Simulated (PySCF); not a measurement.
# C₂H₇NSi₂: core binding energies at several levels of theory

How much do the core binding energies of C₂H₇NSi₂ (`N[SiH2]C#C[SiH3]`) depend on the level of theory, and what does each level cost?

Programs: PySCF 2.14.0, with density-fitted response routines of our own. Each step states its level of theory. These are calculated values for one molecule in the gas phase, unless marked as measured. Atoms are numbered from 0 throughout.

### Step 1. The molecule as given

12 atoms, charge 0, multiplicity 1; geometry from: PBE0-D3(BJ)/def2-SVP.

Bonds of the start (Å): N0–Si1 1.73, Si1–C2 1.85, C2–C3 1.23, C3–Si4 1.83, N0–H5 1.01, N0–H6 1.01, Si1–H7 1.49, Si1–H8 1.49, Si4–H9 1.49, Si4–H10 1.49, Si4–H11 1.49.

### Step 2. X-ray photoelectron lines: SCAN, X2C

The job: settings as JSON, then the geometry in Å.

```
{"job": {"kind": "xps"}, "charge": 0, "multiplicity": 1}
N     -2.627176     1.199831     0.356126
Si    -1.934638    -0.331620    -0.033366
C     -0.084251    -0.373427    -0.045538
C      1.141606    -0.377605    -0.050185
Si     2.974300    -0.399906    -0.064401
H     -2.543832     1.959990    -0.310336
H     -2.540491     1.550836     1.303824
H     -2.384658    -1.322038     0.984573
H     -2.386626    -0.716855    -1.399749
H      3.491553    -0.043356     1.289143
H      3.453631    -1.763132    -0.434090
H      3.480255     0.588767    -1.060797
```

Level: delta-SCF UKS SCAN, pcX-2 on the ionised atom, pcseg-1 elsewhere, spin-free X2C.

Run with:

```console
OMP_NUM_THREADS=1 python probes_run.py task.json out
```

This one command runs all jobs of the session in turn.

The log of the run:

```text
ground state, core basis on atom 0 (N), 144 functions
  cycle   1  E = -715.11754962  |g| = 5.80e-01
  cycle   2  E = -715.01658728  |g| = 8.64e-01
  cycle   3  E = -715.19627758  |g| = 1.02e-01
  cycle   4  E = -715.19790371  |g| = 5.98e-02
  cycle   5  E = -715.19858677  |g| = 3.56e-02
  cycle   6  E = -715.19891225  |g| = 9.13e-03
  cycle   7  E = -715.19893496  |g| = 1.51e-03
  cycle   8  E = -715.19893575  |g| = 2.65e-04
  E(ground) = -715.26531606 Eh
hole in N 1s of atom 0
  cycle   1  E = -699.62273303  |g| = 1.86e+00
  cycle   2  E = -697.38926075  |g| = 2.53e+00
  cycle   3  E = -700.09542263  |g| = 5.91e-01
  cycle   4  E = -699.98109026  |g| = 7.15e-01
  cycle   5  E = -700.28756064  |g| = 2.52e-01
  cycle   6  E = -700.31969179  |g| = 7.86e-02
  cycle   7  E = -700.32362400  |g| = 1.54e-02
  cycle   8  E = -700.32376849  |g| = 3.22e-03
  cycle   9  E = -700.32377682  |g| = 1.45e-03
  cycle  10  E = -700.32377878  |g| = 5.45e-04
  cycle  11  E = -700.32377943  |g| = 2.38e-04
  E(ion) = -700.38908546 Eh   <S^2> = 0.7648   hole on atom = 1.000   binding energy = 404.803 eV
ground state, core basis on atom 1 (Si), 155 functions
  cycle   1  E = -715.28334652  |g| = 2.88e-01
  cycle   2  E = -715.28296734  |g| = 5.96e-02
  cycle   3  E = -715.27914928  |g| = 1.28e-01
  cycle   4  E = -715.28343632  |g| = 2.95e-02
  cycle   5  E = -715.28364070  |g| = 4.57e-03
  cycle   6  E = -715.28364519  |g| = 7.66e-04
  cycle   7  E = -715.28364643  |g| = 9.51e-05
  E(ground) = -715.31055588 Eh
hole in Si 1s of atom 1
  cycle   1  E = -646.34008098  |g| = 4.35e+00
  cycle   2  E = -645.90053395  |g| = 2.33e+00
  cycle   3  E = -646.17612494  |g| = 1.37e+00
  cycle   4  E = -647.02443223  |g| = 8.11e-01
  cycle   5  E = -647.36361053  |g| = 2.38e-01
  cycle   6  E = -647.39187056  |g| = 6.59e-02
  cycle   7  E = -647.39445892  |g| = 2.26e-02
  cycle   8  E = -647.39480634  |g| = 4.15e-03
  cycle   9  E = -647.39481463  |g| = 2.06e-03
  cycle  10  E = -647.39481746  |g| = 1.05e-03
  cycle  11  E = -647.39481783  |g| = 2.36e-04
  E(ion) = -647.43005913 Eh   <S^2> = 0.7521   hole on atom = 1.000   binding energy = 1847.122 eV
hole in Si 2p of atom 1
  cycle   1  E = -711.00196314  |g| = 1.24e+00
  cycle   2  E = -710.50372361  |g| = 1.33e+00
  cycle   3  E = -710.96726433  |g| = 7.77e-01
  cycle   4  E = -711.28451305  |g| = 2.82e-01
  cycle   5  E = -711.32156151  |g| = 8.41e-02
  cycle   6  E = -711.32487606  |g| = 3.25e-02
  cycle   7  E = -711.32560869  |g| = 5.99e-03
  cycle   8  E = -711.32563000  |g| = 2.59e-03
  cycle   9  E = -711.32563265  |g| = 9.86e-04
  cycle  10  E = -711.32563334  |g| = 1.82e-04
  E(ion) = -711.36405213 Eh   <S^2> = 0.7514   hole on atom = 1.003   binding energy = 107.390 eV
  2p3/2 = 107.174 eV   2p1/2 = 107.798 eV
ground state, core basis on atom 2 (C), 144 functions
  cycle   1  E = -715.18712146  |g| = 6.20e-02
  cycle   2  E = -715.18692389  |g| = 3.94e-02
  cycle   3  E = -715.18636731  |g| = 5.96e-02
  cycle   4  E = -715.18728575  |g| = 1.12e-02
  cycle   5  E = -715.18732261  |g| = 2.05e-03
  cycle   6  E = -715.18732551  |g| = 3.30e-04
  E(ground) = -715.25672947 Eh
hole in C 1s of atom 2
  cycle   1  E = -703.94932313  |g| = 1.51e+00
  cycle   2  E = -701.76569935  |g| = 2.38e+00
  cycle   3  E = -704.38303073  |g| = 4.92e-01
  cycle   4  E = -704.18445812  |g| = 7.49e-01
  cycle   5  E = -704.50628913  |g| = 2.40e-01
  cycle   6  E = -704.53343658  |g| = 1.20e-01
  cycle   7  E = -704.53926159  |g| = 5.06e-02
  cycle   8  E = -704.54085447  |g| = 1.08e-02
  cycle   9  E = -704.54111490  |g| = 6.61e-03
  cycle  10  E = -704.54128486  |g| = 3.15e-03
  cycle  11  E = -704.54130809  |g| = 1.64e-03
  cycle  12  E = -704.54131045  |g| = 5.03e-04
  cycle  13  E = -704.54131165  |g| = 1.50e-04
  E(ion) = -704.60915005 Eh   <S^2> = 0.8567   hole on atom = 1.000   binding energy = 289.735 eV
ground state, core basis on atom 3 (C), 144 functions
  cycle   1  E = -715.18699437  |g| = 6.31e-02
  cycle   2  E = -715.18528723  |g| = 8.49e-02
  cycle   3  E = -715.18630805  |g| = 5.73e-02
  cycle   4  E = -715.18720911  |g| = 3.18e-03
  cycle   5  E = -715.18721439  |g| = 6.08e-04
  cycle   6  E = -715.18721385  |g| = 2.18e-04
  E(ground) = -715.25658468 Eh
hole in C 1s of atom 3
  cycle   1  E = -703.94687625  |g| = 1.51e+00
  cycle   2  E = -700.60492890  |g| = 2.58e+00
  cycle   3  E = -704.15128451  |g| = 8.26e-01
  cycle   4  E = -704.37409614  |g| = 5.88e-01
  cycle   5  E = -704.48001071  |g| = 3.44e-01
  cycle   6  E = -704.53430237  |g| = 8.20e-02
  cycle   7  E = -704.53838327  |g| = 2.22e-02
  cycle   8  E = -704.53889590  |g| = 1.07e-02
  cycle   9  E = -704.53910741  |g| = 6.11e-03
  cycle  10  E = -704.53924703  |g| = 2.94e-03
  cycle  11  E = -704.53926940  |g| = 1.70e-03
  cycle  12  E = -704.53927090  |g| = 4.81e-04
  E(ion) = -704.60707973 Eh   <S^2> = 0.8505   hole on atom = 1.000   binding energy = 289.788 eV
ground state, core basis on atom 4 (Si), 155 functions
  cycle   1  E = -715.27733568  |g| = 2.88e-01
  cycle   2  E = -715.27614223  |g| = 7.85e-02
  cycle   3  E = -715.26645244  |g| = 2.00e-01
  cycle   4  E = -715.27757818  |g| = 1.54e-02
  cycle   5  E = -715.27761831  |g| = 1.69e-03
  cycle   6  E = -715.27761950  |g| = 5.78e-04
  cycle   7  E = -715.27761925  |g| = 1.72e-04
  E(ground) = -715.30458609 Eh
hole in Si 1s of atom 4
  cycle   1  E = -646.33899467  |g| = 4.35e+00
  cycle   2  E = -643.71751688  |g| = 2.72e+00
  cycle   3  E = -629.64925837  |g| = 3.55e+00
  cycle   4  E = -647.24189843  |g| = 5.11e-01
  cycle   5  E = -647.31263298  |g| = 3.67e-01
  cycle   6  E = -647.37456276  |g| = 1.97e-01
  cycle   7  E = -647.39385295  |g| = 5.83e-02
  cycle   8  E = -647.39510397  |g| = 3.24e-02
  cycle   9  E = -647.39577467  |g| = 7.13e-03
  cycle  10  E = -647.39581169  |g| = 1.48e-03
  cycle  11  E = -647.39581451  |g| = 2.94e-04
  E(ion) = -647.43108863 Eh   <S^2> = 0.7524   hole on atom = 1.000   binding energy = 1846.932 eV
hole in Si 2p of atom 4
  cycle   1  E = -710.99765666  |g| = 1.23e+00
  cycle   2  E = -708.35532506  |g| = 1.88e+00
  cycle   3  E = -710.45723830  |g| = 1.17e+00
  cycle   4  E = -711.25217386  |g| = 3.27e-01
  cycle   5  E = -711.27279693  |g| = 2.90e-01
  cycle   6  E = -711.31678015  |g| = 9.53e-02
  cycle   7  E = -711.32096707  |g| = 3.20e-02
  cycle   8  E = -711.32162731  |g| = 7.05e-03
  cycle   9  E = -711.32166199  |g| = 1.72e-03
  cycle  10  E = -711.32166295  |g| = 4.49e-04
  E(ion) = -711.36075672 Eh   <S^2> = 0.7518   hole on atom = 1.002   binding energy = 107.317 eV
  2p3/2 = 107.093 eV   2p1/2 = 107.717 eV
```

It took 37 s on 1 thread of Arm Neoverse V2, shared host; peak memory 0.54 GiB.

The holes in one table. −ε is the ground-state orbital energy:

| hole | stands for | environment | ΔSCF (eV; 2p as the shell's mean) | −ε (eV) | ⟨S²⟩ |
| --- | --- | --- | --- | --- | --- |
| N1s on N0 | N0 | nitrogen bonded to Si, 2 H | 404.80 | 385.7 | 0.765 |
| Si1s on Si1 | Si1 | silicon bonded to C, N, 2 H | 1847.12 | 1793.9 | 0.752 |
| Si2p on Si1 | Si1 | silicon bonded to C, N, 2 H | 107.38 | 96.6 | 0.751 |
| C1s on C2 | C2 | alkyne carbon | 289.74 (doubtful) | 273.4 | 0.857 |
| C1s on C3 | C3 | alkyne carbon | 289.79 (doubtful) | 273.5 | 0.850 |
| Si1s on Si4 | Si4 | silicon bonded to C, 3 H | 1846.93 | 1793.7 | 0.752 |
| Si2p on Si4 | Si4 | silicon bonded to C, 3 H | 107.30 | 96.5 | 0.752 |

Doubtful: the ion did not converge, its hole moved, or its ⟨S²⟩ is well above 0.75.

With the spin-orbit splitting: Si1 2p3/2 107.17, 2p1/2 107.80 eV; Si4 2p3/2 107.09, 2p1/2 107.72 eV. The table gives each 2p level as the mean over the whole 2p shell (two parts 2p3/2, one part 2p1/2), which differs a little from the single hole in the log.

### Step 3. Core holes by ΔSCF: B3LYP, X2C

The job, as its differences from that of step 2:

```diff
@@ -1,2 +1,2 @@
-{"job": {"kind": "xps"}, "charge": 0, "multiplicity": 1}
+{"job": {"kind": "xps", "xc": "B3LYP"}, "charge": 0, "multiplicity": 1}
 N     -2.627176     1.199831     0.356126
```

With the program's defaults for keys left out, this is: delta-SCF UKS B3LYP, pcX-2 on the ionised atom, pcseg-1 elsewhere, spin-free X2C.

The log of the run:

```text
ground state, core basis on atom 0 (N), 144 functions
  cycle   1  E = -715.26085231  |g| = 5.32e-01
  cycle   2  E = -715.20407869  |g| = 7.30e-01
  cycle   3  E = -715.32563372  |g| = 7.68e-02
  cycle   4  E = -715.32670033  |g| = 3.66e-02
  cycle   5  E = -715.32700766  |g| = 1.65e-02
  cycle   6  E = -715.32707151  |g| = 5.60e-03
  cycle   7  E = -715.32708122  |g| = 3.98e-04
  E(ground) = -715.32675512 Eh
hole in N 1s of atom 0
  cycle   1  E = -699.76065341  |g| = 1.87e+00
  cycle   2  E = -699.26606675  |g| = 1.98e+00
  cycle   3  E = -700.39929874  |g| = 3.53e-01
  cycle   4  E = -700.38030124  |g| = 3.57e-01
  cycle   5  E = -700.45108019  |g| = 6.86e-02
  cycle   6  E = -700.45330846  |g| = 2.06e-02
  cycle   7  E = -700.45357664  |g| = 2.13e-03
  cycle   8  E = -700.45357977  |g| = 6.23e-04
  cycle   9  E = -700.45358071  |g| = 2.19e-04
  E(ion) = -700.45329039 Eh   <S^2> = 0.7583   hole on atom = 1.000   binding energy = 404.728 eV
ground state, core basis on atom 1 (Si), 155 functions
  cycle   1  E = -715.38519690  |g| = 1.66e-01
  cycle   2  E = -715.38513979  |g| = 4.83e-02
  cycle   3  E = -715.38441133  |g| = 6.51e-02
  cycle   4  E = -715.38539748  |g| = 2.15e-02
  cycle   5  E = -715.38550630  |g| = 1.38e-03
  cycle   6  E = -715.38550689  |g| = 3.42e-04
  E(ground) = -715.38529855 Eh
hole in Si 1s of atom 1
  cycle   1  E = -646.48044992  |g| = 4.39e+00
  cycle   2  E = -646.56618029  |g| = 2.11e+00
  cycle   3  E = -646.86587163  |g| = 1.10e+00
  cycle   4  E = -647.32627441  |g| = 6.49e-01
  cycle   5  E = -647.53952343  |g| = 1.62e-01
  cycle   6  E = -647.55229847  |g| = 4.22e-02
  cycle   7  E = -647.55323542  |g| = 1.06e-02
  cycle   8  E = -647.55328675  |g| = 3.67e-03
  cycle   9  E = -647.55329405  |g| = 9.03e-04
  cycle  10  E = -647.55329498  |g| = 1.37e-04
  E(ion) = -647.55302271 Eh   <S^2> = 0.7517   hole on atom = 1.000   binding energy = 1845.810 eV
hole in Si 2p of atom 1
  cycle   1  E = -711.11160008  |g| = 1.23e+00
  cycle   2  E = -710.91902452  |g| = 1.14e+00
  cycle   3  E = -711.24215317  |g| = 6.03e-01
  cycle   4  E = -711.42266432  |g| = 1.81e-01
  cycle   5  E = -711.43736778  |g| = 5.63e-02
  cycle   6  E = -711.43889199  |g| = 1.67e-02
  cycle   7  E = -711.43905374  |g| = 2.37e-03
  cycle   8  E = -711.43905594  |g| = 1.34e-03
  cycle   9  E = -711.43905645  |g| = 2.44e-04
  E(ion) = -711.43882093 Eh   <S^2> = 0.7517   hole on atom = 1.002   binding energy = 107.389 eV
  2p3/2 = 107.173 eV   2p1/2 = 107.793 eV
ground state, core basis on atom 2 (C), 144 functions
  cycle   1  E = -715.31617329  |g| = 4.84e-02
  cycle   2  E = -715.31554896  |g| = 5.58e-02
  cycle   3  E = -715.31605995  |g| = 3.54e-02
  cycle   4  E = -715.31636678  |g| = 6.73e-03
  cycle   5  E = -715.31637943  |g| = 1.43e-03
  cycle   6  E = -715.31637940  |g| = 1.99e-04
  E(ground) = -715.31606569 Eh
hole in C 1s of atom 2
  cycle   1  E = -704.08323337  |g| = 1.52e+00
  cycle   2  E = -702.70118616  |g| = 2.14e+00
  cycle   3  E = -704.52681587  |g| = 5.21e-01
  cycle   4  E = -704.59561511  |g| = 3.77e-01
  cycle   5  E = -704.65870016  |g| = 8.79e-02
  cycle   6  E = -704.66394166  |g| = 2.53e-02
  cycle   7  E = -704.66425184  |g| = 7.64e-03
  cycle   8  E = -704.66434231  |g| = 3.24e-03
  cycle   9  E = -704.66438600  |g| = 1.85e-03
  cycle  10  E = -704.66439855  |g| = 4.25e-04
  E(ion) = -704.66408056 Eh   <S^2> = 0.7867   hole on atom = 1.000   binding energy = 289.855 eV
ground state, core basis on atom 3 (C), 144 functions
  cycle   1  E = -715.31605635  |g| = 5.02e-02
  cycle   2  E = -715.31478546  |g| = 7.62e-02
  cycle   3  E = -715.31608739  |g| = 2.74e-02
  cycle   4  E = -715.31628075  |g| = 1.79e-03
  cycle   5  E = -715.31628084  |g| = 2.79e-04
  E(ground) = -715.31594810 Eh
hole in C 1s of atom 3
  cycle   1  E = -704.08082540  |g| = 1.52e+00
  cycle   2  E = -701.61465287  |g| = 2.42e+00
  cycle   3  E = -704.39241322  |g| = 7.17e-01
  cycle   4  E = -704.58576800  |g| = 4.14e-01
  cycle   5  E = -704.64143655  |g| = 2.14e-01
  cycle   6  E = -704.66087778  |g| = 5.43e-02
  cycle   7  E = -704.66256797  |g| = 1.10e-02
  cycle   8  E = -704.66268045  |g| = 3.93e-03
  cycle   9  E = -704.66271161  |g| = 2.21e-03
  cycle  10  E = -704.66273240  |g| = 9.46e-04
  cycle  11  E = -704.66273371  |g| = 2.16e-04
  E(ion) = -704.66239589 Eh   <S^2> = 0.7850   hole on atom = 1.000   binding energy = 289.898 eV
ground state, core basis on atom 4 (Si), 155 functions
  cycle   1  E = -715.37940497  |g| = 1.65e-01
  cycle   2  E = -715.37949918  |g| = 3.75e-02
  cycle   3  E = -715.37948842  |g| = 2.70e-02
  cycle   4  E = -715.37953910  |g| = 1.93e-02
  cycle   5  E = -715.37963667  |g| = 1.90e-03
  cycle   6  E = -715.37963786  |g| = 2.79e-04
  E(ground) = -715.37947835 Eh
hole in Si 1s of atom 4
  cycle   1  E = -646.47917704  |g| = 4.39e+00
  cycle   2  E = -644.47590083  |g| = 2.57e+00
  cycle   3  E = -631.73696599  |g| = 3.55e+00
  cycle   4  E = -647.41156134  |g| = 5.18e-01
  cycle   5  E = -647.50808223  |g| = 2.69e-01
  cycle   6  E = -647.53654470  |g| = 1.88e-01
  cycle   7  E = -647.55412681  |g| = 3.35e-02
  cycle   8  E = -647.55448149  |g| = 2.08e-02
  cycle   9  E = -647.55474172  |g| = 4.04e-03
  cycle  10  E = -647.55475246  |g| = 5.87e-04
  cycle  11  E = -647.55475348  |g| = 1.73e-04
  E(ion) = -647.55458230 Eh   <S^2> = 0.7518   hole on atom = 1.000   binding energy = 1845.609 eV
hole in Si 2p of atom 4
  cycle   1  E = -711.10785903  |g| = 1.22e+00
  cycle   2  E = -709.47342302  |g| = 1.77e+00
  cycle   3  E = -710.94263477  |g| = 9.34e-01
  cycle   4  E = -711.39678407  |g| = 2.66e-01
  cycle   5  E = -711.41348041  |g| = 2.13e-01
  cycle   6  E = -711.43321162  |g| = 6.61e-02
  cycle   7  E = -711.43549648  |g| = 1.63e-02
  cycle   8  E = -711.43565251  |g| = 3.82e-03
  cycle   9  E = -711.43566331  |g| = 7.96e-04
  cycle  10  E = -711.43566420  |g| = 2.37e-04
  E(ion) = -711.43553653 Eh   <S^2> = 0.7519   hole on atom = 1.002   binding energy = 107.320 eV
  2p3/2 = 107.097 eV   2p1/2 = 107.716 eV
```

Wall time 49 s (1 thread of Arm Neoverse V2, shared host); peak memory 0.64 GiB.

The holes in one table. −ε is the ground-state orbital energy:

| hole | stands for | environment | ΔSCF (eV; 2p as the shell's mean) | −ε (eV) | ⟨S²⟩ |
| --- | --- | --- | --- | --- | --- |
| N1s on N0 | N0 | nitrogen bonded to Si, 2 H | 404.73 | 389.4 | 0.758 |
| Si1s on Si1 | Si1 | silicon bonded to C, N, 2 H | 1845.81 | 1803.4 | 0.752 |
| Si2p on Si1 | Si1 | silicon bonded to C, N, 2 H | 107.38 | 99.2 | 0.752 |
| C1s on C2 | C2 | alkyne carbon | 289.86 | 276.7 | 0.787 |
| C1s on C3 | C3 | alkyne carbon | 289.90 | 276.8 | 0.785 |
| Si1s on Si4 | Si4 | silicon bonded to C, 3 H | 1845.61 | 1803.2 | 0.752 |
| Si2p on Si4 | Si4 | silicon bonded to C, 3 H | 107.30 | 99.1 | 0.752 |

With the spin-orbit splitting: Si1 2p3/2 107.17, 2p1/2 107.79 eV; Si4 2p3/2 107.10, 2p1/2 107.72 eV. The table gives each 2p level as the mean over the whole 2p shell (two parts 2p3/2, one part 2p1/2), which differs a little from the single hole in the log.

(Continued in part 2 of 4.)
